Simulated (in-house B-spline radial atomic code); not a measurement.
# Rg³²⁺: excited configurations

Wanted: excitation energies of Rg³²⁺ as differences of total energies (ΔSCF).

Method: Dirac-Hartree-Fock, average of configuration, Fermi nucleus, basis-set limit. Code: in-house B-spline radial atomic code version 1.

## 1. The system

| Quantity | Value |
| --- | --- |
| element | roentgenium (Z = 111) |
| charge | +32 |
| electrons | 79 |
| configuration | [Xe] 4f14 5d10 5f1 |
| Hamiltonian | Dirac-Coulomb |
| nucleus | Fermi, rms radius 6.052 fm |

The outer shells:

[Xe] 4f14 5d10 5f1
```
[Xe] core
4f [↑↓][↑↓][↑↓][↑↓][↑↓][↑↓][↑↓]
5d [↑↓][↑↓][↑↓][↑↓][↑↓]
5f [↑ ][  ][  ][  ][  ][  ][  ]
```

The boxes draw the filling by Hund's rule, which heavy ions in jj coupling don't follow; these runs average over all states of the configuration.

The configuration is taken from the isoelectronic series, and need not be the lowest at this charge.

Settings of the run:

```ini
Z = 111
electrons = 79.0
configuration = [Xe] 4f14 5d10 5f1
hamiltonian = dirac
method = hf
spin_polarised = False
nucleus = fermi
rms_radius = 6.0522139476378785
mass_number = 282
atomic_mass = 282.169343
speed_of_light = 137.035999084
```

The reference is known from an earlier run: -45739.688892 hartree in all. Up to eight levels, counted from the top:

| orbital | occupation | energy (eV) | <r> (bohr) |
| --- | --- | --- | --- |
| 4f7/2 | 8 | -1896.15 | 0.2556 |
| 5s1/2 | 2 | -1652.01 | 0.4524 |
| 5p1/2 | 2 | -1537.95 | 0.4577 |
| 5p3/2 | 4 | -1314.42 | 0.5247 |
| 5d3/2 | 4 | -1138.24 | 0.5414 |
| 5d5/2 | 6 | -1102.99 | 0.5597 |
| 5f5/2 | 0.428571 | -902.01 | 0.5868 |
| 5f7/2 | 0.571429 | -893.34 | 0.5949 |

## 2. Configuration [Xe] 4f14 5d10 8p1

Changes to the settings of step 1:

```diff
@@ -2,3 +2,3 @@
 electrons = 79.0
-configuration = [Xe] 4f14 5d10 5f1
+configuration = [Xe] 4f14 5d10 8p1
 hamiltonian = dirac
```

Results of the run (chosen fields of its result record, rounded):

```text
{
  "status": "converged",
  "iterations": 9,
  "energy [hartree]": {"total": -45719.9179185, "kinetic": 64682.291771, "nuclear": -123203.700393, "coulomb": 13425.0554059, "exact_exchange": -623.564702041},
  "breit [hartree]": {"gaunt": 85.38386, "retardation": -8.653426, "frequency_dependence": -2.45598},
  "qed [hartree]": {"uehling": -28.94901, "wichmann_kroll": 1.820052},
  "recoil [hartree]": 0.04375904,
  "orbitals [hartree, bohr; first row names the columns]": [
    ["name", "occ", "eps", "<r>"],
    ["1s1/2", 2.0, -6936.2363, 0.0099944],
    ["2s1/2", 2.0, -1439.833, 0.040985],
    ["2p1/2", 2.0, -1400.7653, 0.031929],
    ["2p3/2", 4.0, -1022.0951, 0.045103],
    ["3s1/2", 2.0, -414.72966, 0.10842],
    ["3p1/2", 2.0, -396.11365, 0.1004],
    ["3p3/2", 4.0, -304.01824, 0.12372],
    ["3d3/2", 4.0, -275.39681, 0.10563],
    ["3d5/2", 6.0, -259.56475, 0.11201],
    ["4s1/2", 2.0, -144.40015, 0.23212],
    ["4p1/2", 2.0, -135.36764, 0.22772],
    ["4p3/2", 4.0, -108.71362, 0.26885],
    ["4d3/2", 4.0, -94.723861, 0.26002],
    ["4d5/2", 6.0, -90.327197, 0.27102],
    ["5s1/2", 2.0, -61.629317, 0.45132],
    ["5p1/2", 2.0, -57.426729, 0.45645],
    ["5p3/2", 4.0, -49.148726, 0.52275],
    ["4f5/2", 6.0, -72.018323, 0.25019],
    ["4f7/2", 8.0, -70.735339, 0.25528],
    ["5d3/2", 4.0, -42.639839, 0.53878],
    ["5d5/2", 6.0, -41.328847, 0.55686],
    ["8p1/2", 0.33333, -13.800144, 1.7794],
    ["8p3/2", 0.66667, -12.842029, 1.9131]
  ],
  "sum_r [bohr^k]": {"-1": 1110.753, "1": 21.82934, "2": 12.12365},
  "energy_minus_base [hartree]": 19.7709733
}
```

It took 1.1 s on 1 thread, shared host.

energy_minus_base is the energy less that of the reference run.

Radial density 4πr²n(r) and radial functions P(r) = rR(r):

| r (bohr) | 4πr²n | 5d5/2 | 8p3/2 |
| --- | --- | --- | --- |
| 0.00135 | 92.63 | 0.0001 | 0.0044 |
| 0.00211 | 133.7 | 0.0004 | 0.0094 |
| 0.00331 | 175.3 | 0.0013 | 0.0200 |
| 0.00518 | 199.1 | 0.0046 | 0.0407 |
| 0.00810 | 189.9 | 0.0149 | 0.0773 |
| 0.0127 | 167.6 | 0.0463 | 0.1321 |
| 0.0198 | 188.0 | 0.1291 | 0.1848 |
| 0.0311 | 224.9 | 0.3151 | 0.1706 |
| 0.0486 | 191.3 | 0.5931 | 0.0021 |
| 0.0760 | 215.5 | 0.6961 | -0.2341 |
| 0.119 | 188.6 | 0.0854 | -0.1166 |
| 0.186 | 164.6 | -0.9033 | 0.3213 |
| 0.291 | 124.1 | -0.3582 | -0.0352 |
| 0.456 | 60.58 | 1.4012 | -0.3683 |
| 0.714 | 20.98 | 1.2076 | 0.5601 |
| 1.12 | 0.7914 | 0.1912 | -0.5966 |
| 1.75 | 0.4998 | 0.0035 | 0.5928 |
| 2.73 | 0.2002 | 0.0000 | 0.4923 |
| 4.28 | 3.621e-05 | 0.0000 | 0.0070 |
| 6.70 | 9.714e-10 | 0.0000 | 0.0000 |

On the record's full grid the radial density has clear maxima near r = 0.0052, 0.031, 0.095, 0.23, 2.2 bohr.

X-ray form factor of the spherical density:

| sinθ/λ (1/Å) | f (electrons) |
| --- | --- |
| 0 | 79.000 |
| 0.1 | 78.141 |
| 0.2 | 75.899 |
| 0.3 | 72.867 |
| 0.4 | 69.323 |
| 0.6 | 60.924 |
| 0.8 | 52.259 |
| 1 | 44.797 |
| 1.4 | 34.129 |
| 1.8 | 27.179 |
| 2.5 | 18.838 |
| 4 | 11.949 |
| 6 | 7.337 |

## 3. [Xe] 4f14 5d9 5f1 7f1

Changes to the settings of step 2:

```diff
@@ -2,3 +2,3 @@
 electrons = 79.0
-configuration = [Xe] 4f14 5d10 8p1
+configuration = [Xe] 4f14 5d9 5f1 7f1
 hamiltonian = dirac
```

Result record:

```text
{
  "status": "converged",
  "iterations": 15,
  "energy [hartree]": {"total": -45712.9476638, "kinetic": 64672.3147019, "nuclear": -123189.930849, "coulomb": 13426.2676901, "exact_exchange": -621.599206513},
  "breit [hartree]": {"gaunt": 85.34025, "retardation": -8.647216, "frequency_dependence": -2.454846},
  "qed [hartree]": {"uehling": -28.94905, "wichmann_kroll": 1.820045},
  "recoil [hartree]": 0.04374806,
  "orbitals [hartree, bohr; first row names the columns]": [
    ["name", "occ", "eps", "<r>"],
    ["1s1/2", 2.0, -6936.3568, 0.0099943],
    ["2s1/2", 2.0, -1439.8976, 0.040983],
    ["2p1/2", 2.0, -1400.8458, 0.031927],
    ["2p3/2", 4.0, -1022.1472, 0.045101],
    ["3s1/2", 2.0, -414.68566, 0.10842],
    ["3p1/2", 2.0, -396.07822, 0.10039],
    ["3p3/2", 4.0, -303.96919, 0.12372],
    ["3d3/2", 4.0, -275.36066, 0.10563],
    ["3d5/2", 6.0, -259.52289, 0.11201],
    ["4s1/2", 2.0, -144.33809, 0.23213],
    ["4p1/2", 2.0, -135.30367, 0.22774],
    ["4p3/2", 4.0, -108.65626, 0.26886],
    ["4d3/2", 4.0, -94.660206, 0.26036],
    ["4d5/2", 6.0, -90.264091, 0.2714],
    ["5s1/2", 2.0, -61.537189, 0.45117],
    ["5p1/2", 2.0, -57.320484, 0.45627],
    ["5p3/2", 4.0, -49.033732, 0.52269],
    ["4f5/2", 6.0, -71.965857, 0.25018],
    ["4f7/2", 8.0, -70.683306, 0.25527],
    ["5d3/2", 3.6, -42.598043, 0.53834],
    ["5d5/2", 5.4, -41.288235, 0.55634],
    ["5f5/2", 0.42857, -33.396279, 0.58279],
    ["5f7/2", 0.57143, -33.057687, 0.59096],
    ["7f5/2", 0.42857, -14.788027, 1.5625],
    ["7f7/2", 0.57143, -14.716924, 1.5722]
  ],
  "sum_r [bohr^k]": {"-1": 1110.629, "1": 21.56502, "2": 11.05417},
  "energy_minus_base [hartree]": 26.741228
}
```

It took 1.7 s on 1 thread, shared host.

## 4. Configuration [Xe] 4f14 5d9 5f1 5g1

Changes to the settings of step 3:

```diff
@@ -2,3 +2,3 @@
 electrons = 79.0
-configuration = [Xe] 4f14 5d9 5f1 7f1
+configuration = [Xe] 4f14 5d9 5f1 5g1
 hamiltonian = dirac
```

Result record:

```text
{
  "status": "converged",
  "iterations": 9,
  "energy [hartree]": {"total": -45723.847033, "kinetic": 64682.3385532, "nuclear": -123271.361656, "coulomb": 13487.3624796, "exact_exchange": -622.186409688},
  "breit [hartree]": {"gaunt": 85.33001, "retardation": -8.645945, "frequency_dependence": -2.454583},
  "qed [hartree]": {"uehling": -28.94876, "wichmann_kroll": 1.820026},
  "recoil [hartree]": 0.04374817,
  "orbitals [hartree, bohr; first row names the columns]": [
    ["name", "occ", "eps", "<r>"],
    ["1s1/2", 2.0, -6935.6199, 0.0099943],
    ["2s1/2", 2.0, -1439.1511, 0.040983],
    ["2p1/2", 2.0, -1400.1021, 0.031927],
    ["2p3/2", 4.0, -1021.3988, 0.0451],
    ["3s1/2", 2.0, -413.90697, 0.10841],
    ["3p1/2", 2.0, -395.30348, 0.10039],
    ["3p3/2", 4.0, -303.18135, 0.12371],
    ["3d3/2", 4.0, -274.58248, 0.10562],
    ["3d5/2", 6.0, -258.74123, 0.112],
    ["4s1/2", 2.0, -143.50763, 0.23212],
    ["4p1/2", 2.0, -134.47551, 0.22773],
    ["4p3/2", 4.0, -107.82591, 0.26889],
    ["4d3/2", 4.0, -93.834157, 0.26039],
    ["4d5/2", 6.0, -89.438203, 0.27145],
    ["5s1/2", 2.0, -60.771105, 0.45195],
    ["5p1/2", 2.0, -56.561572, 0.45719],
    ["5p3/2", 4.0, -48.325937, 0.52427],
    ["4f5/2", 6.0, -71.146712, 0.25025],
    ["4f7/2", 8.0, -69.863651, 0.25536],
    ["5d3/2", 3.6, -41.910109, 0.54051],
    ["5d5/2", 5.4, -40.614031, 0.55876],
    ["5f5/2", 0.42857, -33.209866, 0.58603],
    ["5f7/2", 0.57143, -32.890118, 0.59402],
    ["5g7/2", 0.44444, -25.215415, 0.63031],
    ["5g9/2", 0.55556, -25.174367, 0.63329]
  ],
  "sum_r [bohr^k]": {"-1": 1111.362, "1": 20.66404, "2": 8.779418},
  "energy_minus_base [hartree]": 15.8418588
}
```

Wall time 1.3 s (1 thread, shared host).

## 5. Configuration [Xe] 4f14 5d10 8f1

Changes to the settings of step 4:

```diff
@@ -2,3 +2,3 @@
 electrons = 79.0
-configuration = [Xe] 4f14 5d9 5f1 5g1
+configuration = [Xe] 4f14 5d10 8f1
 hamiltonian = dirac
```

Result record:

```text
{
  "status": "converged",
  "iterations": 9,
  "energy [hartree]": {"total": -45717.2821508, "kinetic": 64678.0485219, "nuclear": -123191.224524, "coulomb": 13419.4161839, "exact_exchange": -623.5223325},
  "breit [hartree]": {"gaunt": 85.37271, "retardation": -8.651884, "frequency_dependence": -2.455265},
  "qed [hartree]": {"uehling": -28.94851, "wichmann_kroll": 1.820012},
  "recoil [hartree]": 0.04375626,
  "orbitals [hartree, bohr; first row names the columns]": [
    ["name", "occ", "eps", "<r>"],
    ["1s1/2", 2.0, -6936.3407, 0.0099943],
    ["2s1/2", 2.0, -1439.9174, 0.040984],
    ["2p1/2", 2.0, -1400.8534, 0.031928],
    ["2p3/2", 4.0, -1022.177, 0.045103],
    ["3s1/2", 2.0, -414.79903, 0.10842],
    ["3p1/2", 2.0, -396.18358, 0.1004],
    ["3p3/2", 4.0, -304.08697, 0.12372],
    ["3d3/2", 4.0, -275.46767, 0.10563],
    ["3d5/2", 6.0, -259.63501, 0.11201],
    ["4s1/2", 2.0, -144.4682, 0.23212],
    ["4p1/2", 2.0, -135.4355, 0.22772],
    ["4p3/2", 4.0, -108.78208, 0.26886],
    ["4d3/2", 4.0, -94.793648, 0.26003],
    ["4d5/2", 6.0, -90.397051, 0.27102],
    ["5s1/2", 2.0, -61.697318, 0.45133],
    ["5p1/2", 2.0, -57.494831, 0.45647],
    ["5p3/2", 4.0, -49.21642, 0.52276],
    ["4f5/2", 6.0, -72.088129, 0.25019],
    ["4f7/2", 8.0, -70.805238, 0.25528],
    ["5d3/2", 4.0, -42.70913, 0.53876],
    ["5d5/2", 6.0, -41.398011, 0.55683],
    ["8f5/2", 0.42857, -10.555692, 2.176],
    ["8f7/2", 0.57143, -10.503074, 2.1876]
  ],
  "sum_r [bohr^k]": {"-1": 1110.64, "1": 22.14338, "2": 13.58924},
  "energy_minus_base [hartree]": 22.406741
}
```

It took 1.1 s on 1 thread, shared host.

## 6. [Xe] 4f14 5d10 6f1

Changes to the settings of step 5:

```diff
@@ -2,3 +2,3 @@
 electrons = 79.0
-configuration = [Xe] 4f14 5d10 8f1
+configuration = [Xe] 4f14 5d10 6f1
 hamiltonian = dirac
```

Result record:

```text
{
  "status": "converged",
  "iterations": 9,
  "energy [hartree]": {"total": -45727.2077497, "kinetic": 64687.5962793, "nuclear": -123250.805396, "coulomb": 13459.7162309, "exact_exchange": -623.714864136},
  "breit [hartree]": {"gaunt": 85.37437, "retardation": -8.652364, "frequency_dependence": -2.455097},
  "qed [hartree]": {"uehling": -28.94823, "wichmann_kroll": 1.819994},
  "recoil [hartree]": 0.04376349,
  "orbitals [hartree, bohr; first row names the columns]": [
    ["name", "occ", "eps", "<r>"],
    ["1s1/2", 2.0, -6935.801, 0.0099943],
    ["2s1/2", 2.0, -1439.3715, 0.040984],
    ["2p1/2", 2.0, -1400.309, 0.031928],
    ["2p3/2", 4.0, -1021.6302, 0.045103],
    ["3s1/2", 2.0, -414.25166, 0.10842],
    ["3p1/2", 2.0, -395.63603, 0.1004],
    ["3p3/2", 4.0, -303.54261, 0.12373],
    ["3d3/2", 4.0, -274.92158, 0.10564],
    ["3d5/2", 6.0, -259.08943, 0.11201],
    ["4s1/2", 2.0, -143.94479, 0.23214],
    ["4p1/2", 2.0, -134.91149, 0.22775],
    ["4p3/2", 4.0, -108.26675, 0.26891],
    ["4d3/2", 4.0, -94.276782, 0.26009],
    ["4d5/2", 6.0, -89.882375, 0.27109],
    ["5s1/2", 2.0, -61.220964, 0.45157],
    ["5p1/2", 2.0, -57.020444, 0.45674],
    ["5p3/2", 4.0, -48.756284, 0.52319],
    ["4f5/2", 6.0, -71.569612, 0.25027],
    ["4f7/2", 8.0, -70.287752, 0.25536],
    ["5d3/2", 4.0, -42.253592, 0.53934],
    ["5d5/2", 6.0, -40.946058, 0.55749],
    ["6f5/2", 0.42857, -20.539257, 1.0428],
    ["6f7/2", 0.57143, -20.390765, 1.0514]
  ],
  "sum_r [bohr^k]": {"-1": 1111.177, "1": 21.01966, "2": 9.483935},
  "energy_minus_base [hartree]": 12.4811421
}
```

It took 0.97 s on 1 thread, shared host.

## 7. Energies above the reference

| net move | configuration | energy above the reference (eV) | largest <r> (bohr) |
| --- | --- | --- | --- |
| 5f → 6f | [Xe] 4f14 5d10 6f1 | 339.63 | 1.05 |
| 5d → 5g | [Xe] 4f14 5d9 5f1 5g1 | 431.08 | 0.633 |
| 5f → 8p | [Xe] 4f14 5d10 8p1 | 538.00 | 1.91 |
| 5f → 8f | [Xe] 4f14 5d10 8f1 | 609.72 | 2.19 |
| 5d → 7f | [Xe] 4f14 5d9 5f1 7f1 | 727.67 | 1.57 |

Quantum defects of the promoted electron, δ = n − ζ/√(−2ε) with ζ = 33 and ε its orbital energy in hartree:

| promotion | δ |
| --- | --- |
| 5f → 6f | 0.841 |
| 5f → 8p | 1.568 |
| 5f → 8f | 0.808 |
| 5d → 7f | 0.924 |

What this shows: At the bottom stands 5f → 6f (339.63 eV), at the top 5d → 7f (727.67 eV). Two partly filled shells share a symmetry and can mix in the average, which may lower the energy, for: 5d → 7f. These are averages over configurations, without correlation, not spectroscopic levels.
